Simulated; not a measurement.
# C2H5BO2: geometry optimisation

What geometry does C2H5BO2 take? Wanted for C2H5BO2: a geometry optimisation.

Program: an electronic-structure code through its Python package. Level of theory: PBE+D3(BJ)/def2-SVP. These are calculated values, not measurements.

### 1 Starting point

Bond lengths: C1–O2 1.369 Å, O2–C3 1.412 Å, C3–B4 1.658 Å, C3–O5 1.369 Å, B4–O5 1.575 Å, C1–H6 1.153 Å, C1–H7 1.141 Å, C1–H8 1.046 Å, C3–H9 1.141 Å, B4–H10 1.116 Å. Angles (14 of 17 angles, heavy atoms first): C1–O2–C3 109.5°, O2–C3–B4 111.6°, O2–C3–O5 112.3°, B4–C3–O5 61.9°, C3–B4–O5 50.0°, C3–O5–B4 68.1°, O2–C1–H6 111.2°, O2–C1–H7 109.8°, O2–C1–H8 111.7°, O2–C3–H9 120.7°, B4–C3–H9 117.8°, O5–C3–H9 118.7°, C3–B4–H10 137.2°, O5–B4–H10 148.4°.

No structure file is read: the coordinates are typed or built in the script.

### 2 Script

Input file c2h5bo2.py:

```python
"""Geometry optimisation of C2H5BO2."""

import itertools
import warnings

import dft as az
from ase.data import atomic_numbers, covalent_radii
import numpy as np

params = {
    "basis": "def2-SVP",
    "functional": "pbe",
    "dispersion": "d3bj",
}


def main() -> None:
    warnings.simplefilter("ignore", az.DeckWarning)

    system = (
        az.Crystal.molecule()
        .atom("C", (-1.0439, -0.9919, 0.5433))
        .atom("O", (0.2626, -0.6726, 0.2885))
        .atom("C", (0.3516, 0.6877, -0.0785))
        .atom("B", (1.7727, 1.0141, -0.867))
        .atom("O", (0.3115, 0.8625, -1.4355))
        .atom("H", (-1.4715, -0.3474, 1.3988))
        .atom("H", (-1.6861, -0.7458, -0.3675))
        .atom("H", (-1.1567, -2.0063, 0.7726))
        .atom("H", (-0.0834, 1.502, 0.5916))
        .atom("H", (2.8262, 0.6465, -0.8433))
    )

    setup = (
        system.calculation()
        .basis(gaussian=params["basis"])
        .functional(params["functional"], dispersion=params["dispersion"])
        .accuracy("medium")
    )
    symbols = [site.symbol for site in system.cartesian_sites]
    start = np.array([site.position_ang for site in system.cartesian_sites], dtype=float)
    report = setup.relax(force_tolerance=0.01).run(threads=1).report
    end = np.array(report["positions_ang"])

    print("reference energy %16.6f eV" % report["reference_energy_ev"])
    print("total energy     %16.6f eV" % report["free_energy_ev"])
    print("occupied orbitals outside the frozen core (up, down):", report["n_occupied"], " frozen:", report["n_frozen"], " virtual:", report["n_virtual"])

    # pairs closer than 1.2 times the sum of covalent radii, before or after
    radius = [covalent_radii[atomic_numbers[s]] for s in symbols]
    span = lambda where, i, j: np.linalg.norm(where[i] - where[j])
    bonded = [(i, j) for i, j in itertools.combinations(range(len(symbols)), 2) if min(span(start, i, j), span(end, i, j)) < 1.2 * (radius[i] + radius[j])]
    print("pair        before    after (A)")
    for i, j in bonded:
        print(f"{symbols[i]}{i}-{symbols[j]}{j}".ljust(10), f"{span(start, i, j):8.4f} {span(end, i, j):8.4f}")

    charges = report["charge_distribution"]
    print("dipole moment", round(4.803205 * float(np.linalg.norm(charges["dipole_moment_e_ang"])), 3), "D")
    print("Mulliken:", [(s, round(q, 3)) for s, q in zip(symbols, charges["mulliken_charges_e"])])


if __name__ == "__main__":
    main()
```

### 3 Running it

Started as:

```bash
$ python c2h5bo2.py
```

The log of the run:

```text
reference energy     -6911.608317 eV
total energy         -6911.761284 eV
occupied orbitals outside the frozen core (up, down): [19, 19]  frozen: 0  virtual: [76, 76]
pair        before    after (A)
C0-O1        1.3689   1.4263
C0-H5        1.1533   1.1142
C0-H6        1.1413   1.1115
C0-H7        1.0461   1.1059
O1-C2        1.4117   1.3575
C2-B3        1.6576   1.5299
C2-O4        1.3688   1.5759
C2-H8        1.1408   1.1098
B3-O4        1.5752   1.3365
B3-H9        1.1160   1.2058
dipole moment 1.638 D
Mulliken: [('C', 0.106), ('O', -0.289), ('C', 0.274), ('B', -0.109), ('O', -0.132), ('H', 0.026), ('H', 0.044), ('H', 0.05), ('H', 0.033), ('H', -0.004)]
```

Run time: 27 s. Hardware: 1 thread of Intel Xeon Platinum 8488C (Sapphire Rapids), shared host; peak memory 0.21 GiB.

Lines on the test bed's own set-up are left out of the output.

### 4 The run's own record

From the engine's report, whether the script printed it or not:

```
             item        value
SCF cycles in all          121
         orbitals           95
total energy (eV)  -6911.76128
```

### 5 Path of the relaxation

Relaxation path:

```
step  E - E(step 1) (eV)  largest force component (eV/Å)
   1              0.0000                          8.7101
   2             -1.3606                          3.7436
   3             -1.8002                          4.1625
   4             -1.9145                          0.9436
   5             -1.9815                          0.8274
   6             -1.9443                          0.9427
   7             -2.0060                          0.1491
   8             -2.0075                          0.0548
   9             -2.0076                          0.0498
  10             -2.0078                          0.0206
  11             -2.0078                          0.0428
  12             -2.0078                          0.0112
  13             -2.0078                          0.0015
```

Step 1 is the start. Steps 6, 11 were tried and not accepted.

Before: Bond lengths: C1–O2 1.369 Å, O2–C3 1.412 Å, C3–B4 1.658 Å, C3–O5 1.369 Å, B4–O5 1.575 Å, C1–H6 1.153 Å, C1–H7 1.141 Å, C1–H8 1.046 Å, C3–H9 1.141 Å, B4–H10 1.116 Å. Angles (14 of 17 angles, heavy atoms first): C1–O2–C3 109.5°, O2–C3–B4 111.6°, O2–C3–O5 112.3°, B4–C3–O5 61.9°, C3–B4–O5 50.0°, C3–O5–B4 68.1°, O2–C1–H6 111.2°, O2–C1–H7 109.8°, O2–C1–H8 111.7°, O2–C3–H9 120.7°, B4–C3–H9 117.8°, O5–C3–H9 118.7°, C3–B4–H10 137.2°, O5–B4–H10 148.4°.

After: Bond lengths: C1–O2 1.426 Å, O2–C3 1.357 Å, C3–B4 1.530 Å, C3–O5 1.576 Å, B4–O5 1.336 Å, C1–H6 1.114 Å, C1–H7 1.112 Å, C1–H8 1.106 Å, C3–H9 1.110 Å, B4–H10 1.206 Å. Angles (14 of 17 angles, heavy atoms first): C1–O2–C3 114.8°, O2–C3–B4 120.7°, O2–C3–O5 114.8°, B4–C3–O5 50.9°, C3–B4–O5 66.3°, C3–O5–B4 62.7°, O2–C1–H6 111.2°, O2–C1–H7 111.1°, O2–C1–H8 107.3°, O2–C3–H9 115.0°, B4–C3–H9 124.1°, O5–C3–H9 107.8°, C3–B4–H10 156.5°, O5–B4–H10 137.1°.

### 6 Summary of results

| quantity | value |
| --- | --- |
| total energy | -6911.7613 eV |
| dipole moment | 1.64 D |
| moves of the relaxation | 10 |
| energy gained | 2.008 eV |
| last largest force component | 0.0015 eV/Å |

After 10 moves the largest shift is 0.508 Å, of atom 10 (H). Reading the output:
- The end point is the stationary point reached from this start; no frequency run checks that it is a minimum, and the basis set is modest.
- Total less reference energy is the dispersion correction.
